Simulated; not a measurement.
# Sb3I2: one candidate of a structure search, part 2 of 2

The task: take a trial cell of Sb3I2 to zero force and stress.

DFT PBE, scalar-relativistic, plane waves, PAW. The steps go on from the part before.

## 4. Relaxation on the finer mesh

The end of the coarse run is made exact in the group found at a tolerance of 0.06 Å and reduced to its primitive cell.

Input file input.yaml:

```yaml
crystal:
  lattice:
    - [5.9033296177, 0.0, 0.0]
    - [0.0, 5.9033296177, 0.0]
    - [0.0, 0.0, 5.9033296177]
  atoms:
    - { symbol: Sb, position: [0.5, 0.0, 0.0] }
    - { symbol: Sb, position: [0.0, 0.5, 0.0] }
    - { symbol: Sb, position: [0.0, 0.0, 0.5] }
    - { symbol: I, position: [0.0, 0.0, 0.0] }
    - { symbol: I, position: [0.5, 0.5, 0.5] }
basis:
  ecutwfc: 420
kpoints:
  mp_grid: { grid: [6, 6, 6] }
hamiltonian:
  xc: pbe
scf:
  occupations: { method: gaussian, width: 0.1 }
output:
  forces: true
  stress: true
  eigenvalues: true
  write_density: true
  write_potential: true
  elf: true
  volumetric_format: npy
relax:
  adjacent_minimum: "off"
  f_tol: 0.01
  max_steps: 80
  cell: { stress_tol: 0.05 }
```

Run with:

```sh
dft run input.yaml --threads 1 --pin off --max-ram 2048MiB --backend cpu --events-out ev --progress --plain --runs-dir out
```

Standard output:

```text
Warning: RAYON_NUM_THREADS=1 ignored (pool sized by the plan → 1); use --threads N
Engine: dft, aarch64-unknown-linux-gnu
Pseudopotentials: kind: paw
Pseudopotential: Sb, paw, valence charge 15, recommended cutoff 420 eV (normal), Sb.paw
Pseudopotential: I, paw, valence charge 17, recommended cutoff 420 eV (normal), I.paw
Functional definition: PBE
  parameter kappa = 0.804
  parameter beta = 0.06672455060314922
  exchange = pbe_x(kappa = kappa, mu = beta*pi^2/3)
  correlation = pbe_c(beta = beta)
Crystal: 5 atoms, lattice volume = 205.727 Å³
Basis set: ecut = 420 eV, 3959 PW (Γ), exchange–correlation on 80×80×80 points (8 copies of the dense FFT grid, shifted against one another)
Bands: 48, of which v1, the nominal top of the filled ones, is band 40 counted from 1 (39 counted from 0)
Symmetry: 48 space group operations
Space group: Pm-3m (ITA 221), of the structure as read, at distance tolerance 5.9e-5 Å
k-points: 20 of 216
Non-local potential: Sb, projectors of the file, l = 0: 2, l = 1: 2, l = 2: 2, l = 3: 2
Non-local potential: I, projectors of the file, l = 0: 2, l = 1: 2, l = 2: 2, l = 3: 2
PAW form: soft (Blöchl's): semilocal exchange-correlation on the pseudo side does not see the compensation charge
PAW one-centre angular grid: Sb, 590 points (default); XC on 64 Gauss nodes
PAW one-centre angular grid: I, 590 points (default); XC on 64 Gauss nodes
Initial density: superposition of atomic densities (neutral atoms: chi_scale 0, normalization atom), corrected by the library's trained network
Initial wavefunctions: pseudopotential atomic-orbital guess
Functional: x = pbe(κ = 0.804, μ = 0.2195149727645171), c = pbe(β = 0.06672455060314922)
SCF iter   1: F=—  HF=-34474.296239 eV  |F-HF|=—  |Δ(HF+E_count)|=         —  Δρ=2.42e-3  dr2=2.30e-2  ethr=1.77e-3  ⟨swp⟩=10.4  Hψ=4448  notcnv=0  defer=2
preconditioner: auto → LDOS  [metal: Δε(μ)=0.040 eV  Ē_g=7.284 eV  σ=0.100 eV  W_gap=0.22  n_scr=32 (ndim 8)  ℏωp=13.5 eV  f_vac=0.034  D(μ)=4.27/eV (n_scr^D=26)  β→1.0]
SCF iter   2: F=—  HF=-34474.291910 eV  |F-HF|=—  |Δ(HF+E_count)|=   4.33e-3  Δρ=1.23e-3  dr2=2.89e-3  ethr=2.92e-5  ⟨swp⟩=3.0  Hψ=2464  notcnv=0  defer=21
SCF iter   3: F=—  HF=-34474.291297 eV  |F-HF|=—  |Δ(HF+E_count)|=   6.12e-4  Δρ=5.92e-4  dr2=5.23e-4  ethr=3.66e-6  ⟨swp⟩=2.0  Hψ=1706  notcnv=0  defer=21
SCF iter   4: F=—  HF=-34474.291053 eV  |F-HF|=—  |Δ(HF+E_count)|=   2.44e-4  Δρ=1.18e-4  dr2=2.41e-5  ethr=6.62e-7  ⟨swp⟩=2.0  Hψ=1694  notcnv=0  defer=21
SCF iter   5: F=—  HF=-34474.291013 eV  |F-HF|=—  |Δ(HF+E_count)|=   3.97e-5  Δρ=2.12e-5  dr2=9.79e-7  ethr=3.05e-8  ⟨swp⟩=2.0  Hψ=1508  notcnv=0  defer=21
SCF iter   6: F=—  HF=-34474.291013 eV  |F-HF|=—  |Δ(HF+E_count)|=   1.87e-7  Δρ=6.25e-6  dr2=1.31e-7  ethr=1.27e-10  ⟨swp⟩=19.1  Hψ=8757  notcnv=0
SCF iter   7: F=-34474.291013 eV  HF=-34474.291013 eV  |F-HF|=4.73e-9  |Δ(HF+E_count)|=   2.61e-8  Δρ=1.86e-6  dr2=1.00e-8  ethr=1.27e-10  ⟨swp⟩=10.2  Hψ=6539  notcnv=0
SCF 1 converged in 7 iterations: F = -34474.291013 eV  dr2 = 1.00e-8
relax step   1: F+E_penalty+E_count = -34474.29101336 eV  Δ(F+E_penalty+E_count) = +0.000e0 eV  max|allowed force component| = 3.027e-29 eV/Å  Δτ_max = 0.0000 Å  P = -0.380 GPa  Ω = 205.727 Å³  (7 SCF iters, dr2 threshold 1.00e-7 eV, accepted)
Crystal: 5 atoms, lattice volume = 203.634 Å³
Basis set: ecut = 420 eV, 3911 PW (Γ), exchange–correlation on 80×80×80 points (8 copies of the dense FFT grid, shifted against one another)
Initial density: handed on by an earlier stage of this run
Initial wavefunctions: those handed on with the density
iter 1 solved again at ethr=2.36e-6 eV; its pass at ethr=3.10e-3 eV (dr2=1.86e-3 eV) is discarded
SCF iter   1: F=—  HF=-34474.294988 eV  |F-HF|=—  |Δ(HF+E_count)|=         —  Δρ=4.71e-4  dr2=1.69e-3  ethr=2.36e-6  ⟨swp⟩=3.0  Hψ=4792  notcnv=0
preconditioner: auto → LDOS  [metal: Δε(μ)=0.029 eV  Ē_g=7.306 eV  σ=0.100 eV  W_gap=0.16  n_scr=32 (ndim 8)  ℏωp=13.5 eV  f_vac=0.029  D(μ)=4.45/eV (n_scr^D=26)  β→1.0]
SCF iter   2: F=—  HF=-34474.294676 eV  |F-HF|=—  |Δ(HF+E_count)|=   3.12e-4  Δρ=1.53e-4  dr2=1.15e-4  ethr=2.14e-6  ⟨swp⟩=2.0  Hψ=1165  notcnv=0
SCF iter   3: F=—  HF=-34474.294612 eV  |F-HF|=—  |Δ(HF+E_count)|=   6.32e-5  Δρ=6.99e-5  dr2=2.20e-5  ethr=1.45e-7  ⟨swp⟩=2.0  Hψ=1752  notcnv=0
SCF iter   4: F=—  HF=-34474.294605 eV  |F-HF|=—  |Δ(HF+E_count)|=   6.84e-6  Δρ=1.58e-5  dr2=1.29e-6  ethr=2.78e-8  ⟨swp⟩=2.0  Hψ=1696  notcnv=0
SCF iter   5: F=-34474.294605 eV  HF=-34474.294605 eV  |F-HF|=1.78e-8  |Δ(HF+E_count)|=   1.53e-7  Δρ=4.51e-6  dr2=6.51e-8  ethr=4.58e-10  ⟨swp⟩=14.2  Hψ=7594  notcnv=0
SCF 2 converged in 5 iterations: F = -34474.294605 eV  dr2 = 6.51e-8
relax step   2: F+E_penalty+E_count = -34474.29460527 eV  Δ(F+E_penalty+E_count) = -3.592e-3 eV  max|allowed force component| = 2.527e-29 eV/Å  Δτ_max = 0.0000 Å  P = -0.125 GPa  Ω = 203.634 Å³  energy of the carried Pulay correction = +2.747e-4 eV  (5 SCF iters, dr2 threshold 3.61e-7 eV, accepted)
Crystal: 5 atoms, lattice volume = 202.623 Å³
iter 1 solved again at ethr=5.66e-7 eV; its pass at ethr=3.10e-3 eV (dr2=4.47e-4 eV) is discarded
SCF iter   1: F=—  HF=-34474.295244 eV  |F-HF|=—  |Δ(HF+E_count)|=         —  Δρ=2.31e-4  dr2=4.03e-4  ethr=5.66e-7  ⟨swp⟩=3.0  Hψ=4430  notcnv=0
preconditioner: auto → LDOS  [metal: Δε(μ)=0.032 eV  Ē_g=7.325 eV  σ=0.100 eV  W_gap=0.18  n_scr=32 (ndim 8)  ℏωp=13.6 eV  f_vac=0.029  D(μ)=4.39/eV (n_scr^D=26)  β→1.0]
SCF iter   2: F=—  HF=-34474.295169 eV  |F-HF|=—  |Δ(HF+E_count)|=   7.51e-5  Δρ=8.01e-5  dr2=2.82e-5  ethr=5.10e-7  ⟨swp⟩=2.0  Hψ=1208  notcnv=0
SCF iter   3: F=—  HF=-34474.295126 eV  |F-HF|=—  |Δ(HF+E_count)|=   4.32e-5  Δρ=3.81e-5  dr2=6.19e-6  ethr=3.57e-8  ⟨swp⟩=2.0  Hψ=1752  notcnv=0
SCF iter   4: F=—  HF=-34474.295124 eV  |F-HF|=—  |Δ(HF+E_count)|=   1.80e-6  Δρ=1.35e-5  dr2=1.00e-6  ethr=7.83e-9  ⟨swp⟩=2.0  Hψ=1680  notcnv=0
SCF iter   5: F=—  HF=-34474.295124 eV  |F-HF|=—  |Δ(HF+E_count)|=   2.26e-7  Δρ=4.04e-6  dr2=6.31e-8  ethr=1.27e-9  ⟨swp⟩=2.0  Hψ=1130  notcnv=0
SCF iter   6: F=-34474.295124 eV  HF=-34474.295124 eV  |F-HF|=1.30e-9  |Δ(HF+E_count)|=   1.44e-8  Δρ=7.38e-7  dr2=1.53e-9  ethr=4.95e-11  ⟨swp⟩=12.2  Hψ=6847  notcnv=0
SCF 3 converged in 6 iterations: F = -34474.295124 eV  dr2 = 1.53e-9
relax step   3: F+E_penalty+E_count = -34474.29512366 eV  Δ(F+E_penalty+E_count) = -5.184e-4 eV  max|allowed force component| = 6.232e-30 eV/Å  Δτ_max = 0.0000 Å  P = +0.004 GPa  Ω = 202.623 Å³  energy of the carried Pulay correction = +4.085e-4 eV  (6 SCF iters, dr2 threshold 3.91e-8 eV, accepted)
Initial wavefunctions: pseudopotential atomic-orbital guess (no wavefunctions were taken with the density)
iter 1 solved again at ethr=1.08e-6 eV; its pass at ethr=3.10e-3 eV (dr2=8.51e-4 eV) is discarded
SCF iter   1: F=—  HF=-34474.294741 eV  |F-HF|=—  |Δ(HF+E_count)|=         —  Δρ=1.12e-5  dr2=4.17e-8  ethr=1.08e-6  ⟨swp⟩=3.5  Hψ=6989  notcnv=0
eigensolver tolerance schedule: the retry pair's looser diagonalisation over-reported the residual by 20420.63 of it (diagonalisation noise at an unbounded share of the residual, at the tolerance the schedule requests for it); recorded, not acted on — ethr = c·dr2/N_el stays at c = 1.0e-1
preconditioner: auto → LDOS  [metal: Δε(μ)=0.034 eV  Ē_g=7.327 eV  σ=0.100 eV  W_gap=0.19  n_scr=32 (ndim 8)  ℏωp=13.6 eV  f_vac=0.029  D(μ)=4.35/eV (n_scr^D=26)  β→1.0]
SCF iter   2: F=—  HF=-34474.294702 eV  |F-HF|=—  |Δ(HF+E_count)|=   3.89e-5  Δρ=1.56e-6  dr2=5.87e-9  ethr=5.28e-11  ⟨swp⟩=4.0  Hψ=2570  notcnv=0
SCF iter   3: F=—  HF=-34474.294702 eV  |F-HF|=—  |Δ(HF+E_count)|=   1.51e-9  Δρ=3.67e-7  dr2=4.45e-10  ethr=7.43e-12  ⟨swp⟩=2.0  Hψ=1760  notcnv=0
SCF iter   4: F=—  HF=-34474.294702 eV  |F-HF|=—  |Δ(HF+E_count)|=  8.73e-11  Δρ=2.09e-7  dr2=8.90e-11  ethr=1.00e-12  ⟨swp⟩=13.2  Hψ=6282  notcnv=0
SCF iter   5: F=-34474.294702 eV  HF=-34474.294702 eV  |F-HF|=7.28e-12  |Δ(HF+E_count)|=  5.82e-11  Δρ=8.05e-8  dr2=9.80e-12  ethr=1.00e-12  ⟨swp⟩=6.8  Hψ=4368  notcnv=0
SCF 4 converged in 5 iterations: F = -34474.294702 eV  dr2 = 9.80e-12
relax step   4: F+E_penalty+E_count = -34474.29470235 eV  Δ(F+E_penalty+E_count) = +4.213e-4 eV  max|allowed force component| = 1.024e-29 eV/Å  Δτ_max = 0.0000 Å  P = +0.005 GPa  Ω = 202.623 Å³  stress off target by 5.04e-3 GPa  SCF on the basis re-selected at this cell (its energy is not comparable with the rows above)  (5 SCF iters)
basis re-selected at this cell: Δ(F+E_penalty+E_count) = +4.213e-4 eV, ΔP = +0.001 GPa vs the last step (what re-selecting the basis moved, of the pressure what is left beyond the Pulay correction that the steps carried, after the strain that the cell walked since its last selection, with what the two solves' SCF thresholds leave and, on support functions, any second-order correction that the steps lacked; it is no measure of the basis error at this ecutwfc). This SCF's stress stands 5.04e-3 GPa from its target on what of the cell is left free (relax.cell.stress_tol is 5.00e-2 GPa) and its largest allowed force component is 1.02e-29 eV/Å (relax.f_tol is 1.00e-2 eV/Å): within both
SCF converged after 5 iterations
Free energy (F): -34474.294702 eV
Harris-Foulkes:  -34474.294702 eV  (|F-HF|=7.28e-12)
Internal energy: -34474.272953 eV  (E = F + TS)
E sigma→0 (E₀):  -34474.283828 eV
Entropy (-TS):   -0.021749 eV (-4.350 meV/atom)
Fermi energy:    6.072526 eV
--- Per-component energies (eV) ---
  E_band       = -1459.785219
  E_kinetic    = 991.775343
  E_local      = -9861.239181  (includes V_loc(G=0)·N_el)
  E_nonlocal   = 898.943790
  E_hartree    = 4676.260479
  E_xc         = -666.636836
  E_vxc        = -539.126247  (∫ρ·V_xc dr)
  E_paw        = -23350.817845  (= ΣΔE_a)
  E_vpaw       = -2302.660171  (= ΣTr[D̂ρ^β])
  E_aug_tail   = -0.000017  (compensation charges beyond the density's cutoff)
  E_ewald      = -7162.558686
  E_smearing   = -0.021749  (= −TS)
  E_closure    = -0.000000  (closes the sum)
  Σ components = -34474.294702   (vs F -34474.294702, Δ=0.00e0)
--- Forces (eV/Å), atoms counted from 1 ---
  atom   1  Sb     0.00000000    -0.00000000     0.00000000
  atom   2  Sb     0.00000000    -0.00000000    -0.00000000
  atom   3  Sb    -0.00000000     0.00000000    -0.00000000
  atom   4  I     -0.00000000    -0.00000000     0.00000000
  atom   5  I     -0.00000000     0.00000000     0.00000000
  max |Σ_I F_I| component: 1.19e-29 eV/Å
--- Stress (GPa, compression-positive) ---
        0.005035       0.000000      -0.000000
        0.000000       0.005035      -0.000000
       -0.000000      -0.000000       0.005035
  P = ⅓ Tr σ = 0.0050 GPa (0.050 kbar)
--- Band table (eV; the first three rows and the last of 20) ---
  k-point 0: bands = ["-41.0828", "-41.0828", "-41.0757", "-41.0757", "-41.0757", "-38.2432", "-38.2432", "-38.2427", "-38.2427", "-38.2427", "-23.1384", "-23.1240", "-23.1240", "-23.0846", "-23.0846", "-23.0846", "-23.0749", "-23.0749", "-23.0749", "-22.9902", "-22.9902", "-22.9884", "-22.9884", "-22.9884", "-22.9858", "-9.1481", "-5.5795", "-2.2890", "-2.2890", "-1.8985", "-0.2510", "-0.2510", "-0.2510", "4.1259", "4.1259", "4.1259", "6.1560", "6.1560", "6.1560", "6.8797", "6.8797", "6.8797", "9.7237", "9.7237", "9.7237", "10.2648", "10.2648", "10.2648"]
  k-point 1: bands = ["-41.0828", "-41.0827", "-41.0757", "-41.0757", "-41.0757", "-38.2432", "-38.2432", "-38.2427", "-38.2427", "-38.2427", "-23.1375", "-23.1248", "-23.1240", "-23.0846", "-23.0840", "-23.0840", "-23.0756", "-23.0756", "-23.0749", "-22.9902", "-22.9899", "-22.9884", "-22.9884", "-22.9884", "-22.9861", "-9.1329", "-5.5785", "-2.6605", "-2.2844", "-2.0157", "-0.2288", "-0.2288", "0.5504", "4.1189", "4.1189", "4.2204", "6.0249", "6.0249", "6.0277", "6.5897", "6.7227", "6.7227", "9.0766", "9.7864", "10.1842", "10.1842", "10.3285", "10.3285"]
  k-point 2: bands = ["-41.0828", "-41.0827", "-41.0757", "-41.0757", "-41.0757", "-38.2432", "-38.2432", "-38.2427", "-38.2427", "-38.2427", "-23.1354", "-23.1270", "-23.1240", "-23.0846", "-23.0823", "-23.0823", "-23.0774", "-23.0774", "-23.0749", "-22.9902", "-22.9893", "-22.9884", "-22.9884", "-22.9884", "-22.9867", "-9.1017", "-5.5781", "-3.1925", "-2.2753", "-2.0855", "-0.1830", "-0.1830", "2.0605", "4.0834", "4.0834", "4.4508", "5.8035", "5.9055", "5.9055", "6.0145", "6.3773", "6.3773", "7.0594", "9.9341", "10.2599", "10.2599", "11.5160", "11.5160"]
  k-point 19: bands = ["-41.0826", "-41.0826", "-41.0757", "-41.0757", "-41.0757", "-38.2432", "-38.2432", "-38.2427", "-38.2427", "-38.2427", "-23.1290", "-23.1290", "-23.1290", "-23.0807", "-23.0807", "-23.0807", "-23.0791", "-23.0791", "-23.0791", "-22.9899", "-22.9886", "-22.9886", "-22.9886", "-22.9877", "-22.9877", "-8.9638", "-5.5328", "-3.3807", "-3.3807", "-3.3807", "3.0506", "3.0506", "3.0506", "3.4020", "3.4020", "3.4020", "5.4887", "5.4887", "6.0048", "6.0048", "6.0048", "6.0198", "7.4630", "7.4630", "7.4630", "11.1539", "11.9144", "11.9144"]
--- Relaxed structure (3 steps of the walk, 3 accepted, 1 SCFs on fresh bases) ---
  F+E_penalty+E_count = -34474.29470235 eV   max|allowed force component| = 1.024e-29 eV/Å   (the final SCF, on the basis selected at the relaxed cell)
  cell:  # Å, volume = 202.6230 Å³
    - [5.873490538680577, 1.8456828633711009e-34, 1.2839532962581572e-34]
    - [3.129636159629258e-34, 5.873490538680577, 0.0]
    - [0.0, 0.0, 5.873490538680577]
  atoms:
    - { symbol: Sb, position: [0.5, 1.5292719882557062e-37, -1.6991910994245455e-38] }
    - { symbol: Sb, position: [-1.6991910977579965e-37, 0.5, -1.0195146579733457e-37] }
    - { symbol: Sb, position: [5.097573288998829e-37, -6.117087948670885e-37, 0.5] }
    - { symbol: I, position: [6.796764386939818e-37, 4.078058632051632e-37, -1.6991910964573993e-38] }
    - { symbol: I, position: [0.5, 0.5, 0.5] }
```

Run time: 2 min. Hardware: 1 thread of Arm Neoverse N1, shared host; peak memory 0.49 GiB.

Step by step:

| step | energy from step 1 (eV/cell) | largest force component (eV/Å) | pressure (GPa) | volume (Å³) |
| --- | --- | --- | --- | --- |
| 1 | 0.0000 | 0.0000 | -0.38 | 205.73 |
| 2 | -0.0036 | 0.0000 | -0.13 | 203.63 |
| 3 | -0.0041 | 0.0000 | 0.00 | 202.62 |
| 4 | -0.0037 | 0.0000 | 0.01 | 202.62 |

Step 1 is the start. Step 4 repeats the geometry before it on a plane-wave basis chosen anew for that cell, so its energy need not be comparable with the rows above.

|  | before | after | change |
| --- | --- | --- | --- |
| a (Å) | 5.903 | 5.873 | -0.5 % |
| b (Å) | 5.903 | 5.873 | -0.5 % |
| c (Å) | 5.903 | 5.873 | -0.5 % |
| volume (Å³/atom) | 41.15 | 40.52 | -1.5 % |
| shortest distance (Å) | 2.952 | 2.937 | -0.5 % |
| space group (0.01 Å) | Pm-3m | Pm-3m | same |

Forces and stress were held to the start's 48 operations: a distortion of lower symmetry was not tested.

Density in a lattice plane of the grid's cell (edges 5.87 and 5.87 Å, at 0.000 of the third edge), which holds Sb and I.

Values in e/Å³, 12 rows by 12 columns:
```
 7.62  2.49  0.53  0.25  0.40  2.16  6.39  2.16  0.40  0.25  0.53  2.49
 0.77  0.53  0.23  0.13  0.18  0.38  0.56  0.38  0.18  0.13  0.23  0.53
 0.33  0.25  0.13  0.07  0.07  0.11  0.13  0.11  0.07  0.07  0.13  0.25
 0.58  0.40  0.18  0.07  0.04  0.03  0.04  0.03  0.04  0.07  0.18  0.40
 6.40  2.16  0.38  0.11  0.03  0.02  0.01  0.02  0.03  0.11  0.38  2.16
23.06  6.39  0.56  0.13  0.04  0.01  0.01  0.01  0.04  0.13  0.56  6.39
 6.40  2.16  0.38  0.11  0.03  0.02  0.01  0.02  0.03  0.11  0.38  2.16
 0.58  0.40  0.18  0.07  0.04  0.03  0.04  0.03  0.04  0.07  0.18  0.40
 0.33  0.25  0.13  0.07  0.07  0.11  0.13  0.11  0.07  0.07  0.13  0.25
 0.77  0.53  0.23  0.13  0.18  0.38  0.56  0.38  0.18  0.13  0.23  0.53
 7.62  2.49  0.53  0.25  0.40  2.16  6.39  2.16  0.40  0.25  0.53  2.49
19.06  7.62  0.77  0.33  0.58  6.40 23.06  6.40  0.58  0.33  0.77  7.62
```
Columns run along the first of these edges and rows up along the second, over one cell in 12 and 12 even steps from the bottom left corner. Atoms in the plane (fractional): Sb at (0.50, 1.00), Sb at (0.00, 0.50), I at (0.00, 1.00).

ELF in the same plane.

Ten even steps from ' ' (0.00) to '@' (0.77):
```
----++##%%##++====--..      ..--====++##%%##++--
++**####%%**========--::..::--========**%%####**
##########==--==++++++++==++++++++==--==########
%%####**==::::--++**##******##**++--::::==**####
**++++==--::..::--++####%%####++--::..::--==++++
==========--::....::==++++++==::....::--========
======++**++==::......::::::......::==++**++====
..::--==++##**==....          ....==**##++==--::
    ..==++####++::..          ..::++####++==..  
      --++##%%**--..          ..--**%%##++--    
    ..==++####++::..          ..::++####++==..  
..::--==++##**==....          ....==**##++==--::
======++**++==::......::::::......::==++**++====
==========--::....::==++++++==::....::--========
**++++==--::..::--++####%%####++--::..::--==++++
%%####**==::::--++**##******##**++--::::==**####
##########==--==++++++++==++++++++==--==########
++**####%%**========--::..::--========**%%####**
----++##%%##++====--..      ..--====++##%%##++--
@@--==##%%##**====--          --====**##%%##==--
```
Columns run along the first of these edges and rows up along the second, over one cell in 24 and 20 even steps from the bottom left corner. Atoms in the plane (fractional): Sb at (0.50, 1.00), Sb at (0.00, 0.50), I at (0.00, 1.00).

Both are smooth fields of the valence electrons: close to the nuclei they are not physical.

Maxima of ELF outside the ion cores: 0.75 beside I, off the lines to its neighbours, 1.3 Å from I; 0.64 beside Sb, off the lines to its neighbours, 1.4 Å from Sb; 0.63 in the shell around I, 1.0 Å from I.

## 5. Outcome

What follows sums up all 2 parts. Changes of volume or cell count from the first structure of part 1.

```
                              quantity                                                                      value
symmetry at the end (tolerance 0.05 Å)                                                space group Pm-3m (No. 221)
                     conventional cell  a = 5.873 Å, b = 5.873 Å, c = 5.873 Å, α = 90.00°, β = 90.00°, γ = 90.00°
                                volume                                                              40.52 Å³/atom
              energy over the elements                                                              +1.00 eV/atom
                       gap on the mesh                                                               none (metal)
```

The space group Pm-3m (No. 221) is kept, and the volume per atom grows by 11.0 % from the first guess. With a positive formation energy it can't be a ground state. No finished test with a distortion of lower symmetry is shown, so the end may be a saddle point. Spin-orbit coupling is left out for I, Sb. The final runs have no spin polarisation, so no magnetic state was tried and one may lie lower.
